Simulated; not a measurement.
PtSe: relaxation of cell and atoms with PBE+U

Crystal: PtSe.

```
CELL_PARAMETERS angstrom
0.00000 2.79841 2.79841
2.79841 0.00000 2.79841
2.79841 2.79841 0.00000
ATOMIC_POSITIONS crystal
Pt 0.50000 0.50000 0.50000
Se 0.00000 0.00000 0.00000
```

The cell comes from a database or a generator and needn't be the stable form of this composition.

```json
{"Program": "unnamed code", "Task": "relaxation of cell and atoms", "Functional": "PBE", "Potentials or basis": "built-in PAW", "Cutoff": "420 eV (not typed: the program's choice for these potentials)", "k mesh": "8 × 8 × 8", "Occupations": "fermi-dirac, width 0.05 eV", "Spin": "no spin polarisation", "Hubbard terms": "Pt d U = 1 eV", "Hubbard projectors": "ortho-atomic (the default)", "Double counting": "fll (the default)"}
```

| Item | Value |
| --- | --- |
| Relaxed volume | 18.48 Å³/atom |
| Relaxed cell | a = 3.739 Å, b = 3.739 Å, c = 3.739 Å, α = 60.00°, β = 60.00°, γ = 60.00° |
| Space group after relaxing (to 0.05 Å) | Fm-3m (No. 225) |
| Energy gained by relaxing | 183.9 meV/atom |
| Ionic steps | 6 |
| Pressure after relaxing | 0.0 GPa |
| Band gap on the k mesh | none (metal or under the smearing width) |

The path:
```csv
step,energy change (eV),largest force (eV/Å),volume (Å³)
1,0.0000,0.0000,43.83
2,-0.3633,0.0000,37.73
3,-0.3685,0.0000,36.62
4,-0.3697,0.0000,36.97
5,-0.3697,0.0000,36.96
6,-0.3679,0.0000,36.96
```

Final structure:
```
Pt Se
1.0
     0.00000    2.64383    2.64383
     2.64383    0.00000    2.64383
     2.64383    2.64383    0.00000
Pt Se
1 1
Direct
  0.50000 0.50000 0.50000
  0.00000 0.00000 0.00000
```

Levels at points of the mesh, in eV from the Fermi level:
```csv
k point,band 15,band 16,band 17,band 18,band 19,band 20
"(0.00, 0.00, 0.00)",-3.29,-1.44,-1.44,-1.44,1.37,9.85
"(0.00, 0.00, -0.50)",-2.48,-1.95,2.84,2.84,3.33,6.29
"(0.00, -0.50, -0.50)",-2.80,-2.16,-2.16,-1.32,0.11,8.54
```

Eigenvalues of the final occupation matrices:
```
  site  spin  trace               eigenvalues
site 1     1   4.50  0.77 0.77 0.98 0.98 0.98
```

It took 6.2 s on 2 threads of Intel(R) Xeon(R) Platinum 8488C (Sapphire Rapids) (shared host), peak memory 0.42 GiB.

Caveat: the volume moved by over 15 %; the plane-wave basis is chosen anew once the cell has moved, so the energies of steps on either side of that aren't comparable; U without spin polarisation on a metal has little footing. Spin-orbit coupling is left out, which matters for the levels of Pt.
